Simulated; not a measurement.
# TaGe2: what a guessed cell relaxes into, part 2 of 4

The task: take a trial cell of TaGe2 to zero force and stress.

DFT PBE, scalar-relativistic, plane waves, PAW. Earlier steps stand in the parts before.

**3. A loose first relaxation**

The input, input.yaml:

```yaml
crystal:
  lattice:
    - [4.48724003, 0.0, 0.0]
    - [-2.24362001, 3.88606386, 0.0]
    - [0.0, 0.0, 3.11646453]
  atoms:
    - { symbol: Ta, position: [0.0, 0.0, 0.0] }
    - { symbol: Ge, position: [0.33333333, 0.66666667, 0.43000001] }
    - { symbol: Ge, position: [0.66666667, 0.33333333, 0.56999999] }
basis:
  ecutwfc: 420
kpoints:
  mp_grid: { grid: [6, 6, 6] }
hamiltonian:
  xc: pbe
scf:
  occupations: { method: gaussian, width: 0.1 }
  lower_state_search: "off"
output:
  forces: true
  stress: true
  eigenvalues: true
relax:
  adjacent_minimum: "off"
  f_tol: 0.04
  max_steps: 70
  cell: { stress_tol: 0.4 }
```

Command:

```console
> dft run input.yaml --threads 1 --pin off --max-ram 2560MiB --backend cpu --events-out ev --progress --plain --runs-dir out
```

The log of the run:

```text
Warning: RAYON_NUM_THREADS=1 ignored (pool sized by the plan → 1); use --threads N
Engine: dft, x86_64-unknown-linux-gnu
Pseudopotentials: kind: paw
Pseudopotential: Ta, paw, valence charge 13, recommended cutoff 420 eV (normal), Ta.paw
Pseudopotential: Ge, paw, valence charge 14, recommended cutoff 420 eV (normal), Ge.paw
Functional definition: PBE
  parameter kappa = 0.804
  parameter beta = 0.06672455060314922
  exchange = pbe_x(kappa = kappa, mu = beta*pi^2/3)
  correlation = pbe_c(beta = beta)
Crystal: 3 atoms, lattice volume = 54.344 Å³
Basis set: ecut = 420 eV, 1061 PW (Γ), exchange–correlation on 60×60×48 points (8 copies of the dense FFT grid, shifted against one another)
Bands: 25, of which v1, the nominal top of the filled ones, is band 21 counted from 1 (20 counted from 0)
Symmetry: 12 space group operations
Space group: P-3m1 (ITA 164), of the structure as read, at distance tolerance 3.8e-5 Å
k-points: 34 of 216
Non-local potential: Ta, projectors of the file, l = 0: 3, l = 1: 2, l = 2: 2, l = 3: 1
Non-local potential: Ge, projectors of the file, l = 0: 2, l = 1: 2, l = 2: 3, l = 3: 1
PAW form: soft (Blöchl's): semilocal exchange-correlation on the pseudo side does not see the compensation charge
PAW one-centre angular grid: Ta, 590 points (default); XC on 64 Gauss nodes
PAW one-centre angular grid: Ge, 590 points (default); XC on 64 Gauss nodes
Initial density: superposition of atomic densities (neutral atoms: chi_scale 0, normalization atom), corrected by the library's trained network
Initial wavefunctions: pseudopotential atomic-orbital guess
Functional: x = pbe(κ = 0.804, μ = 0.2195149727645171), c = pbe(β = 0.06672455060314922)
SCF iter   1: F=—  HF=-18520.964173 eV  |F-HF|=—  |Δ(HF+E_count)|=         —  Δρ=4.79e-3  dr2=1.26e-2  ethr=1.77e-3  ⟨swp⟩=5.3  Hψ=3691  notcnv=0
preconditioner: auto → Kerker (q_TF=auto, 2.603 Å⁻¹)  [metal: Δε(μ)=0.027 eV  Ē_g=18.747 eV  σ=0.100 eV  W_gap=0.15  n_scr=20 (ndim 8)  ℏωp=28.9 eV  f_vac=0.000  D(μ)=1.86/eV (n_scr^D=8)]
SCF iter   2: F=—  HF=-18520.962942 eV  |F-HF|=—  |Δ(HF+E_count)|=   1.23e-3  Δρ=2.68e-3  dr2=3.10e-3  ethr=3.08e-5  ⟨swp⟩=1.2  Hψ=1146  notcnv=0
SCF iter   3: F=—  HF=-18520.962685 eV  |F-HF|=—  |Δ(HF+E_count)|=   2.58e-4  Δρ=6.13e-4  dr2=1.89e-4  ethr=7.56e-6  ⟨swp⟩=1.9  Hψ=916  notcnv=0
SCF iter   4: F=—  HF=-18520.962671 eV  |F-HF|=—  |Δ(HF+E_count)|=   1.40e-5  Δρ=1.97e-4  dr2=1.52e-5  ethr=4.61e-7  ⟨swp⟩=2.0  Hψ=1403  notcnv=0
SCF iter   5: F=—  HF=-18520.962605 eV  |F-HF|=—  |Δ(HF+E_count)|=   6.58e-5  Δρ=7.96e-5  dr2=2.62e-6  ethr=3.70e-8  ⟨swp⟩=2.0  Hψ=1387  notcnv=0
SCF iter   6: F=-18520.962605 eV  HF=-18520.962605 eV  |F-HF|=2.65e-8  |Δ(HF+E_count)|=   3.34e-7  Δρ=1.19e-5  dr2=7.06e-8  ethr=2.44e-10  ⟨swp⟩=3.7  Hψ=3504  notcnv=0
SCF 1 converged in 6 iterations: F = -18520.962605 eV  dr2 = 7.06e-8
relax step   1: F+E_penalty+E_count = -18520.96260515 eV  Δ(F+E_penalty+E_count) = +0.000e0 eV  max|allowed force component| = 2.601e-1 eV/Å  Δτ_max = 0.0000 Å  P = -4.599 GPa  Ω = 54.344 Å³  (6 SCF iters, dr2 threshold 1.00e-7 eV, accepted)
Crystal: 3 atoms, lattice volume = 52.199 Å³
Basis set: ecut = 420 eV, 987 PW (Γ), exchange–correlation on 60×60×48 points (8 copies of the dense FFT grid, shifted against one another)
Initial density: handed on by an earlier stage of this run
Initial wavefunctions: those handed on with the density
iter 1 solved again at ethr=1.22e-4 eV; its pass at ethr=3.10e-3 eV (dr2=4.98e-2 eV) is discarded
SCF iter   1: F=—  HF=-18521.229720 eV  |F-HF|=—  |Δ(HF+E_count)|=         —  Δρ=6.11e-3  dr2=5.07e-2  ethr=1.22e-4  ⟨swp⟩=1.0  Hψ=4333  notcnv=0
preconditioner: auto → none  [metal: Δε(μ)=0.037 eV  Ē_g=18.917 eV  σ=0.100 eV  W_gap=0.20  n_scr=8 (ndim 8)  ℏωp=29.5 eV  f_vac=0.000  D(μ)=2.02/eV (n_scr^D=8)]
SCF iter   2: F=—  HF=-18521.218327 eV  |F-HF|=—  |Δ(HF+E_count)|=   1.14e-2  Δρ=1.85e-3  dr2=2.79e-3  ethr=1.22e-4  ⟨swp⟩=2.0  Hψ=987  notcnv=0
SCF iter   3: F=—  HF=-18521.217903 eV  |F-HF|=—  |Δ(HF+E_count)|=   4.24e-4  Δρ=4.53e-4  dr2=5.28e-5  ethr=6.80e-6  ⟨swp⟩=2.0  Hψ=1008  notcnv=0
SCF iter   4: F=—  HF=-18521.217859 eV  |F-HF|=—  |Δ(HF+E_count)|=   4.41e-5  Δρ=1.51e-4  dr2=5.00e-6  ethr=1.29e-7  ⟨swp⟩=2.0  Hψ=1416  notcnv=0
SCF iter   5: F=—  HF=-18521.217860 eV  |F-HF|=—  |Δ(HF+E_count)|=   1.59e-6  Δρ=3.68e-5  dr2=3.08e-7  ethr=1.22e-8  ⟨swp⟩=2.0  Hψ=1398  notcnv=0
SCF iter   6: F=-18521.217861 eV  HF=-18521.217861 eV  |F-HF|=7.24e-10  |Δ(HF+E_count)|=   1.65e-7  Δρ=3.94e-6  dr2=3.01e-9  ethr=7.32e-10  ⟨swp⟩=5.0  Hψ=3199  notcnv=0
SCF 2 converged in 6 iterations: F = -18521.217861 eV  dr2 = 3.01e-9
relax step   2: F+E_penalty+E_count = -18521.21786064 eV  Δ(F+E_penalty+E_count) = -2.553e-1 eV  max|allowed force component| = 1.734e-1 eV/Å  Δτ_max = 0.0255 Å  P = -0.911 GPa  Ω = 52.199 Å³  energy of the carried Pulay correction = +5.756e-4 eV  (6 SCF iters, dr2 threshold 3.00e-7 eV, accepted)
Crystal: 3 atoms, lattice volume = 51.335 Å³
iter 1 solved again at ethr=1.32e-4 eV; its pass at ethr=3.10e-3 eV (dr2=5.40e-2 eV) is discarded
SCF iter   1: F=—  HF=-18521.447184 eV  |F-HF|=—  |Δ(HF+E_count)|=         —  Δρ=7.14e-3  dr2=5.52e-2  ethr=1.32e-4  ⟨swp⟩=1.0  Hψ=4521  notcnv=0
preconditioner: auto → none  [metal: Δε(μ)=0.024 eV  Ē_g=19.061 eV  σ=0.100 eV  W_gap=0.13  n_scr=8 (ndim 8)  ℏωp=29.8 eV  f_vac=0.000  D(μ)=2.27/eV (n_scr^D=26)]
SCF iter   2: F=—  HF=-18521.435463 eV  |F-HF|=—  |Δ(HF+E_count)|=   1.17e-2  Δρ=2.68e-3  dr2=3.76e-3  ethr=1.32e-4  ⟨swp⟩=2.0  Hψ=976  notcnv=0
SCF iter   3: F=—  HF=-18521.434838 eV  |F-HF|=—  |Δ(HF+E_count)|=   6.25e-4  Δρ=6.75e-4  dr2=9.46e-5  ethr=9.18e-6  ⟨swp⟩=2.0  Hψ=995  notcnv=0
SCF iter   4: F=—  HF=-18521.434813 eV  |F-HF|=—  |Δ(HF+E_count)|=   2.50e-5  Δρ=1.48e-4  dr2=7.74e-6  ethr=2.31e-7  ⟨swp⟩=2.0  Hψ=1401  notcnv=0
iter 5 did not close the SCF: its close was put off for the readings that it lacked (scf_convergence_deferred on its scf_iter line)
SCF iter   5: F=-18521.434806 eV  HF=-18521.434806 eV  |F-HF|=2.19e-8  |Δ(HF+E_count)|=   7.17e-6  Δρ=2.48e-5  dr2=1.59e-7  ethr=1.89e-8  ⟨swp⟩=2.0  Hψ=1415  notcnv=0
SCF iter   6: F=-18521.434806 eV  HF=-18521.434806 eV  |F-HF|=2.31e-9  |Δ(HF+E_count)|=   6.16e-8  Δρ=3.96e-6  dr2=3.38e-9  ethr=3.87e-10  ⟨swp⟩=2.4  Hψ=3190  notcnv=0
SCF 3 converged in 6 iterations: F = -18521.434806 eV  dr2 = 3.38e-9
relax step   3: F+E_penalty+E_count = -18521.43480599 eV  Δ(F+E_penalty+E_count) = -2.169e-1 eV  max|allowed force component| = 1.131e-1 eV/Å  Δτ_max = 0.0261 Å  P = +1.402 GPa  Ω = 51.335 Å³  energy of the carried Pulay correction = +8.140e-4 eV  (6 SCF iters, dr2 threshold 3.00e-7 eV, accepted)
Crystal: 3 atoms, lattice volume = 51.958 Å³
Basis set: ecut = 420 eV, 1023 PW (Γ), exchange–correlation on 60×60×48 points (8 copies of the dense FFT grid, shifted against one another)
iter 1 solved again at ethr=1.20e-4 eV; its pass at ethr=3.10e-3 eV (dr2=4.93e-2 eV) is discarded
SCF iter   1: F=—  HF=-18521.528696 eV  |F-HF|=—  |Δ(HF+E_count)|=         —  Δρ=8.26e-3  dr2=5.05e-2  ethr=1.20e-4  ⟨swp⟩=1.0  Hψ=4963  notcnv=0
preconditioner: auto → none  [metal: Δε(μ)=0.084 eV  Ē_g=19.171 eV  σ=0.100 eV  W_gap=0.42  n_scr=8 (ndim 8)  ℏωp=29.6 eV  f_vac=0.000  D(μ)=1.36/eV (n_scr^D=6)]
SCF iter   2: F=—  HF=-18521.513425 eV  |F-HF|=—  |Δ(HF+E_count)|=   1.53e-2  Δρ=3.07e-3  dr2=4.63e-3  ethr=1.20e-4  ⟨swp⟩=2.0  Hψ=987  notcnv=0
SCF iter   3: F=—  HF=-18521.512204 eV  |F-HF|=—  |Δ(HF+E_count)|=   1.22e-3  Δρ=5.31e-4  dr2=5.94e-5  ethr=1.13e-5  ⟨swp⟩=2.0  Hψ=1487  notcnv=0
SCF iter   4: F=—  HF=-18521.512238 eV  |F-HF|=—  |Δ(HF+E_count)|=   3.49e-5  Δρ=1.16e-4  dr2=3.81e-6  ethr=1.45e-7  ⟨swp⟩=2.1  Hψ=1503  notcnv=0
iter 5 did not close the SCF: its close was put off for the readings that it lacked (scf_convergence_deferred on its scf_iter line)
SCF iter   5: F=-18521.512237 eV  HF=-18521.512237 eV  |F-HF|=1.61e-7  |Δ(HF+E_count)|=   1.40e-6  Δρ=2.86e-5  dr2=1.95e-7  ethr=9.30e-9  ⟨swp⟩=2.0  Hψ=1414  notcnv=0
SCF iter   6: F=-18521.512237 eV  HF=-18521.512237 eV  |F-HF|=2.99e-9  |Δ(HF+E_count)|=   2.17e-8  Δρ=4.98e-6  dr2=4.62e-9  ethr=4.74e-10  ⟨swp⟩=3.0  Hψ=3348  notcnv=0
SCF 4 converged in 6 iterations: F = -18521.512237 eV  dr2 = 4.62e-9
relax step   4: F+E_penalty+E_count = -18521.51223707 eV  Δ(F+E_penalty+E_count) = -7.743e-2 eV  max|allowed force component| = 1.122e-2 eV/Å  Δτ_max = 0.0341 Å  P = +0.577 GPa  Ω = 51.958 Å³  energy of the carried Pulay correction = +6.418e-4 eV  (6 SCF iters, dr2 threshold 3.00e-7 eV, accepted)
Crystal: 3 atoms, lattice volume = 52.455 Å³
iter 1 solved again at ethr=3.37e-5 eV; its pass at ethr=3.10e-3 eV (dr2=1.38e-2 eV) is discarded
SCF iter   1: F=—  HF=-18521.534509 eV  |F-HF|=—  |Δ(HF+E_count)|=         —  Δρ=4.09e-3  dr2=1.43e-2  ethr=3.37e-5  ⟨swp⟩=1.0  Hψ=4221  notcnv=0
preconditioner: auto → none  [metal: Δε(μ)=0.030 eV  Ē_g=19.157 eV  σ=0.100 eV  W_gap=0.17  n_scr=8 (ndim 8)  ℏωp=29.5 eV  f_vac=0.000  D(μ)=1.99/eV (n_scr^D=8)]
SCF iter   2: F=—  HF=-18521.530467 eV  |F-HF|=—  |Δ(HF+E_count)|=   4.04e-3  Δρ=1.48e-3  dr2=1.09e-3  ethr=3.37e-5  ⟨swp⟩=2.0  Hψ=950  notcnv=0
SCF iter   3: F=—  HF=-18521.530200 eV  |F-HF|=—  |Δ(HF+E_count)|=   2.67e-4  Δρ=2.98e-4  dr2=2.18e-5  ethr=2.65e-6  ⟨swp⟩=2.0  Hψ=1464  notcnv=0
SCF iter   4: F=—  HF=-18521.530207 eV  |F-HF|=—  |Δ(HF+E_count)|=   6.85e-6  Δρ=9.84e-5  dr2=2.32e-6  ethr=5.31e-8  ⟨swp⟩=2.0  Hψ=1465  notcnv=0
iter 5 did not close the SCF: its close was put off for the readings that it lacked (scf_convergence_deferred on its scf_iter line)
SCF iter   5: F=-18521.530206 eV  HF=-18521.530206 eV  |F-HF|=1.66e-8  |Δ(HF+E_count)|=   4.35e-7  Δρ=2.07e-5  dr2=9.65e-8  ethr=5.66e-9  ⟨swp⟩=2.0  Hψ=1402  notcnv=0
SCF iter   6: F=-18521.530206 eV  HF=-18521.530206 eV  |F-HF|=2.44e-10  |Δ(HF+E_count)|=   3.93e-8  Δρ=2.46e-6  dr2=1.45e-9  ethr=2.35e-10  ⟨swp⟩=2.2  Hψ=3106  notcnv=0
SCF 5 converged in 6 iterations: F = -18521.530206 eV  dr2 = 1.45e-9
relax step   5: F+E_penalty+E_count = -18521.53020643 eV  Δ(F+E_penalty+E_count) = -1.797e-2 eV  max|allowed force component| = 4.328e-2 eV/Å  Δτ_max = 0.0175 Å  P = -1.061 GPa  Ω = 52.455 Å³  energy of the carried Pulay correction = +5.057e-4 eV  (6 SCF iters, dr2 threshold 3.00e-7 eV, accepted)
Crystal: 3 atoms, lattice volume = 52.040 Å³
iter 1 solved again at ethr=5.01e-6 eV; its pass at ethr=3.10e-3 eV (dr2=2.06e-3 eV) is discarded
SCF iter   1: F=—  HF=-18521.533730 eV  |F-HF|=—  |Δ(HF+E_count)|=         —  Δρ=1.21e-3  dr2=2.11e-3  ethr=5.01e-6  ⟨swp⟩=2.0  Hψ=4142  notcnv=0
preconditioner: auto → none  [metal: Δε(μ)=0.042 eV  Ē_g=19.136 eV  σ=0.100 eV  W_gap=0.23  n_scr=8 (ndim 8)  ℏωp=29.6 eV  f_vac=0.000  D(μ)=1.98/eV (n_scr^D=8)]
SCF iter   2: F=—  HF=-18521.533311 eV  |F-HF|=—  |Δ(HF+E_count)|=   4.19e-4  Δρ=3.73e-4  dr2=8.09e-5  ethr=5.01e-6  ⟨swp⟩=2.0  Hψ=969  notcnv=0
SCF iter   3: F=—  HF=-18521.533297 eV  |F-HF|=—  |Δ(HF+E_count)|=   1.39e-5  Δρ=1.07e-4  dr2=2.56e-6  ethr=1.97e-7  ⟨swp⟩=3.0  Hψ=1491  notcnv=0
iter 4 did not close the SCF: its close was put off for the readings that it lacked (scf_convergence_deferred on its scf_iter line)
SCF iter   4: F=-18521.533297 eV  HF=-18521.533297 eV  |F-HF|=4.24e-8  |Δ(HF+E_count)|=   3.61e-7  Δρ=3.92e-5  dr2=2.95e-7  ethr=6.26e-9  ⟨swp⟩=2.0  Hψ=1404  notcnv=0
iter 5 did not close the SCF: its close was put off for the readings that it lacked (scf_convergence_deferred on its scf_iter line)
SCF iter   5: F=-18521.533298 eV  HF=-18521.533298 eV  |F-HF|=1.25e-9  |Δ(HF+E_count)|=   1.09e-7  Δρ=3.51e-6  dr2=2.91e-9  ethr=7.20e-10  ⟨swp⟩=2.0  Hψ=1248  notcnv=0
SCF iter   6: F=-18521.533298 eV  HF=-18521.533298 eV  |F-HF|=2.91e-11  |Δ(HF+E_count)|=   2.42e-9  Δρ=6.68e-7  dr2=1.05e-10  ethr=7.10e-12  ⟨swp⟩=1.1  Hψ=2533  notcnv=0
SCF 6 converged in 6 iterations: F = -18521.533298 eV  dr2 = 1.05e-10
relax step   6: F+E_penalty+E_count = -18521.53329755 eV  Δ(F+E_penalty+E_count) = -3.091e-3 eV  max|allowed force component| = 2.915e-2 eV/Å  Δτ_max = 0.0135 Å  P = -0.053 GPa  Ω = 52.040 Å³  energy of the carried Pulay correction = +6.192e-4 eV  (6 SCF iters, dr2 threshold 3.00e-7 eV, accepted)
Basis set: ecut = 420 eV, 1023 PW (Γ), exchange–correlation on 64×64×40 points (8 copies of the dense FFT grid, shifted against one another)
Initial wavefunctions: pseudopotential atomic-orbital guess (no wavefunctions were taken with the density)
iter 1 solved again at ethr=1.14e-7 eV; its pass at ethr=3.10e-3 eV (dr2=4.68e-5 eV) is discarded
SCF iter   1: F=—  HF=-18521.528949 eV  |F-HF|=—  |Δ(HF+E_count)|=         —  Δρ=1.91e-3  dr2=4.16e-5  ethr=1.14e-7  ⟨swp⟩=2.7  Hψ=5405  notcnv=0
preconditioner: auto → none  [metal: Δε(μ)=0.035 eV  Ē_g=19.161 eV  σ=0.100 eV  W_gap=0.19  n_scr=8 (ndim 8)  ℏωp=29.6 eV  f_vac=0.000  D(μ)=1.98/eV (n_scr^D=8)]
SCF iter   2: F=—  HF=-18521.532436 eV  |F-HF|=—  |Δ(HF+E_count)|=   3.49e-3  Δρ=9.56e-4  dr2=1.07e-5  ethr=1.02e-7  ⟨swp⟩=1.0  Hψ=850  notcnv=0
SCF iter   3: F=—  HF=-18521.533584 eV  |F-HF|=—  |Δ(HF+E_count)|=   1.15e-3  Δρ=6.43e-5  dr2=5.06e-7  ethr=2.61e-8  ⟨swp⟩=2.1  Hψ=1218  notcnv=0
SCF iter   4: F=—  HF=-18521.533586 eV  |F-HF|=—  |Δ(HF+E_count)|=   2.06e-6  Δρ=3.91e-6  dr2=5.48e-9  ethr=1.23e-9  ⟨swp⟩=2.0  Hψ=1415  notcnv=0
iter 5 did not close the SCF: its close was put off for the readings that it lacked (scf_convergence_deferred on its scf_iter line)
SCF iter   5: F=-18521.533586 eV  HF=-18521.533586 eV  |F-HF|=1.02e-10  |Δ(HF+E_count)|=  4.91e-10  Δρ=1.14e-6  dr2=4.16e-10  ethr=1.34e-11  ⟨swp⟩=2.0  Hψ=1417  notcnv=0
SCF iter   6: F=-18521.533586 eV  HF=-18521.533586 eV  |F-HF|=0.00e0  |Δ(HF+E_count)|=  3.02e-10  Δρ=1.31e-7  dr2=3.77e-12  ethr=1.01e-12  ⟨swp⟩=2.0  Hψ=3191  notcnv=0
SCF 7 converged in 6 iterations: F = -18521.533586 eV  dr2 = 3.77e-12
relax step   7: F+E_penalty+E_count = -18521.53358650 eV  Δ(F+E_penalty+E_count) = -2.889e-4 eV  max|allowed force component| = 2.931e-2 eV/Å  Δτ_max = 0.0000 Å  P = -0.031 GPa  Ω = 52.040 Å³  stress off target by 3.20e-1 GPa  SCF on the basis re-selected at this cell (its energy is not comparable with the rows above)  (6 SCF iters)
basis re-selected at this cell: Δ(F+E_penalty+E_count) = -2.889e-4 eV, ΔP = +0.022 GPa vs the last step (what re-selecting the basis moved, of the pressure what is left beyond the Pulay correction that the steps carried, after the strain that the cell walked since its last selection, with what the two solves' SCF thresholds leave and, on support functions, any second-order correction that the steps lacked; it is no measure of the basis error at this ecutwfc). The dense FFT grid was sized anew with the basis: this SCF ran on 32×32×20 points, the steps before it on 30×30×24, so part of this shift can come from that change (see relax.cell in the input reference). This SCF's stress stands 3.20e-1 GPa from its target on what of the cell is left free (relax.cell.stress_tol is 4.00e-1 GPa) and its largest allowed force component is 2.93e-2 eV/Å (relax.f_tol is 4.00e-2 eV/Å): within both
SCF converged after 6 iterations
Free energy (F): -18521.533586 eV
Harris-Foulkes:  -18521.533586 eV  (|F-HF|=0.00e0)
Internal energy: -18521.523664 eV  (E = F + TS)
E sigma→0 (E₀):  -18521.528625 eV
Entropy (-TS):   -0.009923 eV (-3.308 meV/atom)
Fermi energy:    15.176192 eV
--- Per-component energies (eV) ---
  E_band       = -278.663651
  E_kinetic    = 588.425991
  E_local      = -4662.684672  (includes V_loc(G=0)·N_el)
  E_nonlocal   = 848.939643
  E_hartree    = 2006.754344
  E_xc         = -370.361445
  E_vxc        = -334.292180  (∫ρ·V_xc dr)
  E_paw        = -12433.039823  (= ΣΔE_a)
  E_vpaw       = -732.562011  (= ΣTr[D̂ρ^β])
  E_aug_tail   = 0.000790  (compensation charges beyond the density's cutoff)
  E_ewald      = -4499.558491
  E_smearing   = -0.009923  (= −TS)
  E_closure    = -0.000000  (closes the sum)
  Σ components = -18521.533586   (vs F -18521.533586, Δ=0.00e0)
--- Forces (eV/Å), atoms counted from 1 ---
  atom   1  Ta    -0.00000000    -0.00000000     0.00000000
  atom   2  Ge    -0.00000000    -0.00000000    -0.02931463
  atom   3  Ge     0.00000000     0.00000000     0.02931463
  max |Σ_I F_I| component: 1.85e-17 eV/Å
--- Stress (GPa, compression-positive) ---
        0.114230      -0.000000      -0.000000
       -0.000000       0.114230      -0.000000
       -0.000000      -0.000000      -0.320332
  P = ⅓ Tr σ = -0.0306 GPa (-0.306 kbar)
--- Band table (eV; the first three rows and the last of 34) ---
  k-point 0: bands = ["-53.0855", "-19.6595", "-19.6595", "-18.9023", "-9.6948", "-9.6635", "-9.5677", "-9.5677", "-9.5327", "-9.5327", "-9.4973", "-9.4973", "-9.4937", "-9.4937", "1.9891", "8.4507", "10.0077", "10.0077", "11.7691", "14.4627", "14.4627", "18.6540", "18.6712", "18.6712", "19.3674"]
  k-point 1: bands = ["-53.0627", "-19.6235", "-19.6235", "-19.2255", "-9.6470", "-9.6089", "-9.5721", "-9.5721", "-9.5535", "-9.5535", "-9.5044", "-9.5044", "-9.4967", "-9.4967", "2.5804", "8.9686", "10.5576", "10.5576", "13.0535", "13.9323", "13.9323", "16.8232", "18.6252", "18.6252", "19.2185"]
  k-point 2: bands = ["-53.0169", "-19.8327", "-19.5505", "-19.5505", "-9.5970", "-9.5970", "-9.5885", "-9.5885", "-9.5509", "-9.5142", "-9.5142", "-9.5003", "-9.4973", "-9.4973", "4.2990", "10.2536", "11.6497", "12.1001", "12.1001", "12.8615", "12.8615", "17.3790", "17.3790", "17.4512", "17.9658"]
  k-point 33: bands = ["-52.9938", "-20.1178", "-19.5168", "-19.5168", "-9.6185", "-9.6037", "-9.6000", "-9.6000", "-9.5507", "-9.5347", "-9.5347", "-9.4574", "-9.4545", "-9.4545", "7.7335", "7.7335", "10.5045", "10.5045", "12.6679", "14.0027", "14.6622", "14.6622", "16.6781", "16.6781", "20.6140"]
--- Relaxed structure (6 steps of the walk, 6 accepted, 1 SCFs on fresh bases) ---
  F+E_penalty+E_count = -18521.53358650 eV   max|allowed force component| = 2.931e-2 eV/Å   (the final SCF, on the basis selected at the relaxed cell)
  cell:  # Å, volume = 52.0399 Å³
    - [4.700711216273607, -3.0240824014524205e-9, 3.4949780618602575e-33]
    - [-2.350355605517871, 4.070935330659431, 1.9883836164666184e-17]
    - [1.025846888249948e-26, 1.5946024658641366e-17, 2.7194323977742982]
  atoms:
    - { symbol: Ta, position: [-2.7800578670282547e-34, 1.569397304714251e-34, -3.7108791266039867e-19] }
    - { symbol: Ge, position: [0.33333333333333337, 0.6666666666666667, 0.3925354008382549] }
    - { symbol: Ge, position: [0.6666666666666665, 0.33333333333333337, 0.6074645991617451] }
```

Wall time 6.4 s (1 thread of AMD EPYC 9R45 (Zen 5), shared host); peak memory 0.4 GiB.

Step by step:

```
step  energy from step 1 (eV/cell)  largest force component (eV/Å)  pressure (GPa)  volume (Å³)
   1                        0.0000                          0.2601           -4.60        54.34
   2                       -0.2553                          0.1734           -0.91        52.20
   3                       -0.4722                          0.1131            1.40        51.34
   4                       -0.5496                          0.0112            0.58        51.96
   5                       -0.5676                          0.0433           -1.06        52.45
   6                       -0.5707                          0.0291           -0.05        52.04
   7                       -0.5710                          0.0293           -0.03        52.04
```

Step 1 is the start. Step 7 repeats the geometry before it on a plane-wave basis chosen anew for that cell, so its energy need not be comparable with the rows above.

|  | before | after | change |
| --- | --- | --- | --- |
| a (Å) | 4.487 | 4.701 | +4.8 % |
| b (Å) | 4.487 | 4.701 | +4.8 % |
| c (Å) | 3.116 | 2.719 | -12.7 % |
| volume (Å³/atom) | 18.11 | 17.35 | -4.2 % |
| shortest distance (Å) | 2.627 | 2.719 | +3.5 % |
| space group (0.01 Å) | P-3m1 | P-3m1 | same |

The run keeps the 12 symmetry operations of the start, so it could not have lowered the symmetry.

(Part 2 of 4 ends here.)
